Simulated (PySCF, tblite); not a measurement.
# C₅H₈BFO: geometry, infrared bands and NMR shifts

Aim: predict the infrared bands and NMR shifts of C₅H₈BFO (`C=CCBOC(=C)F`).

Computed with tblite 0.8.0 and PySCF 2.14.0, with density-fitted response routines of our own, on a single molecule in the gas phase. Atoms are numbered from 0 throughout.

## (1) The starting structure

16 atoms, charge 0, multiplicity 1; geometry from: force field or distance geometry start.

Bonds of the start (Å): C0–C1 1.34, C1–C2 1.50, C2–B3 1.60, B3–O4 1.49, O4–C5 1.37, C5–C6 1.34, C5–F7 1.36, C0–H8 1.09, C0–H9 1.06, C1–H10 1.09, C2–H11 1.09, C2–H12 1.13, B3–H13 1.21, C6–H14 1.07, C6–H15 1.10.

## (2) Geometry optimisation with GFN2-xTB

The job: settings as JSON, then the geometry in Å.

```
{"job": {"kind": "relax", "xc": "GFN2-xTB", "basis": "xTB"}, "charge": 0, "multiplicity": 1}
C     -2.639800     1.074600     0.047700
C     -2.211500    -0.176500    -0.150100
C     -1.105400    -0.762900     0.673500
B      0.143800    -1.200300    -0.218900
O      1.105100    -0.165500    -0.695100
C      2.309800    -0.054100    -0.050900
C      2.989500     1.097300    -0.083200
F      2.846000    -1.098200     0.640400
H     -3.448600     1.401600    -0.597900
H     -2.244500     1.724600     0.792000
H     -2.650900    -0.820900    -0.909500
H     -0.799600    -0.133400     1.512300
H     -1.538400    -1.714300     1.105000
H      0.667600    -2.234700     0.126300
H      2.631300     1.970200    -0.597300
H      3.937700     1.101400     0.477400
```

Started as:

```
OMP_NUM_THREADS=1 python probes_run.py task.json out
```

One launch serves the whole session: the jobs run in the order shown.

The log of the run:

```text
step      E/eV     max force
  0    -673.62246    3.190
  1    -673.95082    2.161
  2    -674.14041    1.668
  3    -674.22688    1.107
  4    -674.28592    0.618
  5    -674.31760    0.536
  6    -674.34452    0.485
  7    -674.36260    0.463
  8    -674.38180    0.464
  9    -674.40168    0.362
 10    -674.42405    0.394
 11    -674.44649    0.427
 12    -674.46991    0.450
 13    -674.49786    0.500
 14    -674.52733    0.448
 15    -674.55498    0.485
 16    -674.58236    0.442
 17    -674.60257    0.356
 18    -674.61890    0.340
 19    -674.63714    0.469
 20    -674.65688    0.513
 21    -674.67806    0.346
 22    -674.69214    0.292
 23    -674.70293    0.235
 24    -674.71554    0.258
 25    -674.72395    0.205
 26    -674.73042    0.252
 27    -674.73593    0.271
 28    -674.74140    0.211
 29    -674.74719    0.179
 30    -674.75629    0.169
 31    -674.76171    0.193
 32    -674.76811    0.177
 33    -674.77158    0.139
 34    -674.77433    0.134
 35    -674.77722    0.123
 36    -674.77936    0.112
 37    -674.78062    0.110
 38    -674.78173    0.103
 39    -674.78333    0.082
 40    -674.78470    0.086
 41    -674.78588    0.078
 42    -674.78704    0.079
 43    -674.78834    0.089
 44    -674.78960    0.081
 45    -674.79049    0.074
 46    -674.79112    0.075
 47    -674.79180    0.066
 48    -674.79269    0.081
 49    -674.79356    0.084
 50    -674.79417    0.069
 51    -674.79456    0.046
 52    -674.79489    0.041
 53    -674.79524    0.047
 54    -674.79557    0.051
 55    -674.79589    0.053
 56    -674.79627    0.048
 57    -674.79677    0.067
 58    -674.79732    0.057
 59    -674.79778    0.044
 60    -674.79814    0.048
 61    -674.79855    0.053
 62    -674.79917    0.072
 63    -674.80008    0.094
 64    -674.80120    0.107
 65    -674.80224    0.075
 66    -674.80314    0.073
 67    -674.80393    0.069
 68    -674.80485    0.085
 69    -674.80571    0.064
 70    -674.80643    0.065
 71    -674.80689    0.053
 72    -674.80727    0.048
 73    -674.80755    0.043
 74    -674.80782    0.043
 75    -674.80808    0.050
 76    -674.80841    0.057
 77    -674.80873    0.050
 78    -674.80902    0.039
 79    -674.80932    0.053
 80    -674.80965    0.051
 81    -674.80999    0.051
 82    -674.81040    0.067
 83    -674.81099    0.082
 84    -674.81183    0.081
 85    -674.81277    0.087
 86    -674.81138    0.243
 87    -674.81390    0.080
 88    -674.81433    0.066
 89    -674.81551    0.102
 90    -674.81619    0.108
 91    -674.81736    0.052
 92    -674.81757    0.035
 93    -674.81774    0.030
 94    -674.81786    0.025
 95    -674.81802    0.027
 96    -674.81813    0.023
 97    -674.81822    0.028
 98    -674.81828    0.021
 99    -674.81832    0.016
100    -674.81836    0.016
101    -674.81840    0.018
102    -674.81849    0.022
103    -674.81859    0.027
104    -674.81871    0.030
105    -674.81887    0.031
106    -674.81912    0.050
107    -674.81950    0.073
108    -674.81992    0.082
109    -674.81985    0.132
110    -674.82080    0.059
111    -674.82111    0.033
112    -674.82160    0.048
113    -674.82187    0.066
114    -674.82265    0.073
115    -674.82336    0.077
116    -674.82353    0.110
117    -674.82293    0.121
118    -674.82389    0.033
119    -674.82396    0.041
120    -674.82407    0.031
121    -674.82417    0.029
122    -674.82433    0.034
123    -674.82446    0.035
124    -674.82461    0.031
125    -674.82484    0.041
126    -674.82505    0.035
127    -674.82522    0.030
128    -674.82535    0.024
129    -674.82547    0.021
130    -674.82558    0.030
131    -674.82567    0.025
132    -674.82576    0.030
133    -674.82588    0.032
134    -674.82605    0.044
135    -674.82628    0.062
136    -674.82652    0.057
137    -674.82669    0.040
138    -674.82678    0.021
139    -674.82684    0.020
140    -674.82689    0.013
141    -674.82696    0.017
142    -674.82701    0.022
143    -674.82708    0.023
144    -674.82715    0.019
145    -674.82720    0.018
146    -674.82725    0.015
147    -674.82729    0.017
148    -674.82732    0.015
149    -674.82734    0.011
150    -674.82737    0.014
151    -674.82739    0.015
152    -674.82741    0.013
153    -674.82744    0.009
```

Relaxation path: (not every step is listed)

```
step  energy from step 0 (eV)  largest force (eV/Å)
   0                   0.0000                3.1904
   1                  -0.3284                2.1613
   2                  -0.5179                1.6684
   3                  -0.6044                1.1067
   4                  -0.6635                0.6181
   5                  -0.6951                0.5364
   6                  -0.7221                0.4854
   7                  -0.7401                0.4635
   8                  -0.7593                0.4639
  22                  -1.0697                0.2916
  36                  -1.1569                0.1123
  50                  -1.1717                0.0685
  64                  -1.1787                0.1065
  78                  -1.1866                0.0388
  92                  -1.1951                0.0354
 106                  -1.1967                0.0502
 120                  -1.2016                0.0305
 134                  -1.2036                0.0435
 148                  -1.2049                0.0154
 149                  -1.2049                0.0106
 150                  -1.2049                0.0136
 151                  -1.2049                0.0149
 152                  -1.2049                0.0126
 153                  -1.2050                0.0093
```

Close pairs (by a distance rule), those that changed most:

```
  bond  before (Å)  after (Å)  change (Å)
 B3–O4       1.491      1.347      -0.143
 O4–C5       1.371      1.327      -0.044
C2–H12       1.131      1.091      -0.040
B3–H13       1.210      1.177      -0.033
C6–H15       1.102      1.072      -0.029
 C0–C1       1.337      1.320      -0.017
 C5–C6       1.337      1.322      -0.016
 C0–H9       1.064      1.078      +0.013
```

The final coordinates are the input of the step that follows.

## (3) Vibrational analysis with GFN2-xTB

The job: settings as JSON, then the geometry in Å.

```
{"job": {"kind": "ir", "xc": "GFN2-xTB", "basis": "xTB"}, "charge": 0, "multiplicity": 1}
C     -2.529337     0.946704    -0.281432
C     -2.166716    -0.312991    -0.123208
C     -1.238703    -0.798089     0.952693
B      0.180162    -1.051543     0.276641
O      1.080465    -0.063441     0.445847
C      2.311567     0.035316    -0.039678
C      3.087230     1.100891     0.062379
F      2.765206    -1.073012    -0.671244
H     -3.186609     1.256533    -1.076005
H     -2.186027     1.721295     0.384681
H     -2.516824    -1.071565    -0.810826
H     -1.174646    -0.044037     1.736533
H     -1.649662    -1.712611     1.381823
H      0.407779    -2.005208    -0.374769
H      2.733071     1.980526     0.562305
H      4.075445     1.100175    -0.354160
```

The log of the run:

```text
mode    cm-1     km/mol
  1      21.1      1.40
  2      33.8      0.60
  3      92.1      0.20
  4     125.8      0.21
  5     151.2      0.47
  6     247.5      1.57
  7     322.0      2.74
  8     400.6      1.77
  9     418.7      1.13
 10     545.6     20.89
 11     582.1     19.32
 12     624.5      9.00
 13     706.7      1.55
 14     753.9     34.30
 15     805.6     59.43
 16     837.2     37.81
 17     882.0     33.96
 18     891.8     30.33
 19     923.2      9.26
 20     933.7     18.42
 21     983.8     33.76
 22    1022.2     14.51
 23    1053.0      4.70
 24    1097.0     90.09
 25    1167.6     97.12
 26    1177.3    171.37
 27    1226.1     10.83
 28    1285.6    562.20
 29    1291.9      7.68
 30    1355.5     52.70
 31    1410.8      6.00
 32    1469.1      2.67
 33    1709.0     24.88
 34    1720.9    182.91
 35    2581.5    133.14
 36    2986.1     32.03
 37    3009.9     23.42
 38    3057.1     51.37
 39    3098.4     20.78
 40    3124.1     61.99
 41    3152.6      2.25
 42    3197.3      5.18
```

Which atoms move in the most intense modes:

```
cm⁻¹  km/mol                                 atoms
 806    59.4  H13 19 %, B3 19 %, C2 14 %, H12 13 %
1097    90.1            H13 53 %, O4 17 %, B3 11 %
1168    97.1  C1 21 %, H12 19 %, C2 18 %, H11 13 %
1177   171.4                     C5 43 %, H12 18 %
1286   562.2                      B3 42 %, O4 32 %
1721   182.9                      C5 57 %, C6 37 %
2582   133.1                              H13 92 %
3124    62.0                      H8 59 %, H9 29 %
```

## (4) Shielding tensors: PBE0/pcSseg-1

Settings changed since step 3:

```diff
@@ -1,2 +1,2 @@
-{"job": {"kind": "ir", "xc": "GFN2-xTB", "basis": "xTB"}, "charge": 0, "multiplicity": 1}
+{"job": {"kind": "nmr", "xc": "PBE0", "basis": "pcSseg-1"}, "charge": 0, "multiplicity": 1}
 C     -2.529337     0.946704    -0.281432
```

With the program's defaults for keys left out, this is: GIAO PBE0/pcSseg-1 NMR shielding, non-relativistic, gas phase.

The log of the run:

```text
coarse grid: 13648 points
cycle   1  E = -394.5824432332  dE =  1.114e+00  |g| = 7.617e-01  |ddm| = 3.496e+00
cycle   2  E = -394.4986471217  dE =  8.380e-02  |g| = 1.022e+00  |ddm| = 1.024e+00
cycle   3  E = -394.6951706929  dE = -1.965e-01  |g| = 8.777e-02  |ddm| = 6.111e-01
cycle   4  E = -394.6967915343  dE = -1.621e-03  |g| = 4.263e-02  |ddm| = 1.063e-01
cycle   5  E = -394.6971868176  dE = -3.953e-04  |g| = 1.292e-02  |ddm| = 3.662e-02
cycle   6  E = -394.6972187889  dE = -3.197e-05  |g| = 3.571e-03  |ddm| = 9.750e-03
cycle   7  E = -394.6972217613  dE = -2.972e-06  |g| = 7.799e-04  |ddm| = 3.187e-03
final grid: 133040 points
cycle   8  E = -394.7611005068  dE = -4.139e-05  |g| = 1.017e-02  |ddm| = 2.422e-02
cycle   9  E = -394.7610855049  dE =  1.500e-05  |g| = 1.382e-02  |ddm| = 1.433e-02
cycle  10  E = -394.7611218000  dE = -3.630e-05  |g| = 1.630e-03  |ddm| = 8.196e-03
cycle  11  E = -394.7611223769  dE = -5.769e-07  |g| = 3.032e-04  |ddm| = 1.397e-03
cycle  12  E = -394.7611223930  dE = -1.603e-08  |g| = 1.258e-04  |ddm| = 2.571e-04
cycle  13  E = -394.7611223959  dE = -2.958e-09  |g| = 2.832e-05  |ddm| = 8.782e-05
cycle  14  E = -394.7611223961  dE = -1.805e-10  |g| = 7.159e-06  |ddm| = 2.725e-05
converged SCF energy = -394.7611223961

GIAO shielding tensors (ppm)
atom      isotropic    diamagn.    paramagn.     s11        s22        s33       span
  0 C       62.760     255.061    -192.301    -50.606     81.981    156.906    207.513
  1 C       48.597     258.718    -210.121    -70.853     53.221    163.423    234.276
  2 C      151.484     253.531    -102.047    125.407    157.840    171.205     45.798
  3 B       57.546     194.013    -136.467      5.199     60.637    106.800    101.601
  4 O       91.996     398.773    -306.777    -36.429     63.289    249.128    285.557
  5 C       17.013     249.589    -232.575    -87.614     57.083     81.571    169.186
  6 C      111.457     253.917    -142.459     42.121    128.377    163.873    121.752
  7 F      255.664     475.349    -219.685    169.262    277.338    320.393    151.131
  8 H       26.378      29.514      -3.135     23.448     25.534     30.153      6.705
  9 H       26.223      32.867      -6.645     22.815     25.841     30.012      7.197
 10 H       25.630      31.745      -6.116     23.649     25.390     27.850      4.202
 11 H       29.712      33.725      -4.013     27.600     28.769     32.768      5.167
 12 H       29.444      30.435      -0.991     26.540     27.608     34.184      7.644
 13 H       26.172      31.970      -5.798     24.235     25.271     29.011      4.776
 14 H       27.600      31.387      -3.788     25.103     26.661     31.035      5.932
 15 H       27.533      27.303       0.230     25.038     26.356     31.205      6.167
```

Run time: 12 s. Hardware: 1 thread of AMD EPYC 9R45, shared host; peak memory 0.73 GiB.

The references, computed at this level on geometries of the same kind, shield at (ppm): 1H TMS 31.72, 13C TMS 186.9, 19F CFCl3 170.9, 17O H2O 336.1, 11B BF3·OEt2 100.1. Their shielding less the atom's gives the shift. The references are single molecules in the gas phase, so shifts against H2O, NH3, PH3, H3PO4 or CFCl3 are not on the usual liquid scales and can be off by tens of ppm. Atoms listed in one row are averaged.

```
   atoms                                                  environment  σ (ppm)  δ (ppm)  δ scaled to CDCl3
      C5                                 alkene carbon bearing oxygen     17.0    169.9              163.9
      C1                                                    alkene CH     48.6    138.3              133.1
      C0                                         terminal =CH2 carbon     62.8    124.2              119.3
      C6                β carbon of an enol-ether or enamine type C=C    111.5     75.5               71.7
      C2                                  allylic sp3 CH2 bonded to B    151.5     35.4               32.7
     H10                                     hydrogen on an alkene CH    25.63     6.09               5.84
     H13                           hydrogen on a boron bonded to C, O    26.17     5.54                  –
      H9                           hydrogen on a terminal =CH2 carbon    26.22     5.49               5.29
      H8                           hydrogen on a terminal =CH2 carbon    26.38     5.34               5.14
     H15  hydrogen on a β carbon of an enol-ether or enamine type C=C    27.53     4.18               4.05
     H14  hydrogen on a β carbon of an enol-ether or enamine type C=C    27.60     4.12               3.99
H11, H12                   hydrogen on an allylic sp3 CH2 bonded to B    29.58     2.14               2.12
      B3                                      boron bonded to C, O, H     57.5     42.5                  –
      O4                                        oxygen bonded to C, B     92.0    244.1                  –
      F7                                             vinylic fluorine    255.7    -84.7                  –
```

The scaled column applies a straight-line fit of computed shieldings to shifts measured in CDCl3, and one for carbons that bear F (root-mean-square error 0.16 ppm for H, 1.9 ppm for C).

Charges from the same density, by scheme (e):

```
atoms  Mulliken    IAO  Hirshfeld  ESP fit
   C0     -0.15  -0.33      -0.11    -0.53
   C1     -0.29  -0.11      -0.03     0.06
   C2     -0.36  -0.42      -0.15    -0.45
   B3      0.42   0.30       0.20     0.52
   O4     -0.43  -0.31      -0.12    -0.34
   C5      0.44   0.47       0.17     0.54
   C6     -0.21  -0.42      -0.15    -0.74
   F7     -0.28  -0.27      -0.08    -0.20
```

Mayer bond orders: C0–C1 1.97, C1–C2 1.03, C2–B3 0.95, B3–O4 1.14, O4–C5 1.00, C5–C6 1.86, C5–F7 0.94.

## (5) Outcome

| quantity | value |
| --- | --- |
| strongest single infrared mode (GFN2-xTB) | 1286 cm⁻¹, 562 km/mol |
| zero-point energy (GFN2-xTB) | 75.0 kcal/mol |
| 13C shifts against TMS (PBE0/pcSseg-1) | 169.9, 138.3, 124.2, 75.5, 35.4 ppm |
| 1H shifts against TMS (PBE0/pcSseg-1, means over atoms taken as alike) | 6.09, 5.54, 5.49, 5.34, 4.18, 4.12, 2.14 ppm |
| 11B shifts against BF3·OEt2 (PBE0/pcSseg-1) | 42.5 ppm |
| 17O shifts against H2O (PBE0/pcSseg-1) | 244.1 ppm |
| 19F shifts against CFCl3 (PBE0/pcSseg-1) | -84.7 ppm |

**Reading.** Relaxing lowered the energy by 1.205 eV in 153 steps; the close pair that moved most is B3–O4, from 1.491 to 1.347 Å. All 42 modes are real, so the xTB geometry is a minimum. The strongest single mode, at 1286 cm⁻¹, moves mainly B3 and O4. GFN2-xTB is a fitted tight-binding method: band positions and strengths are rough. Its intensities can rank the bands wrongly. H10 (hydrogen on an alkene CH) lies farthest downfield among hydrogen, at 6.09 ppm; attached to an sp2 carbon and in the plane of the double bond. At PBE0/pcSseg-1: The widest tensor belongs to O4: span 286 ppm, with a paramagnetic part of -307 ppm.
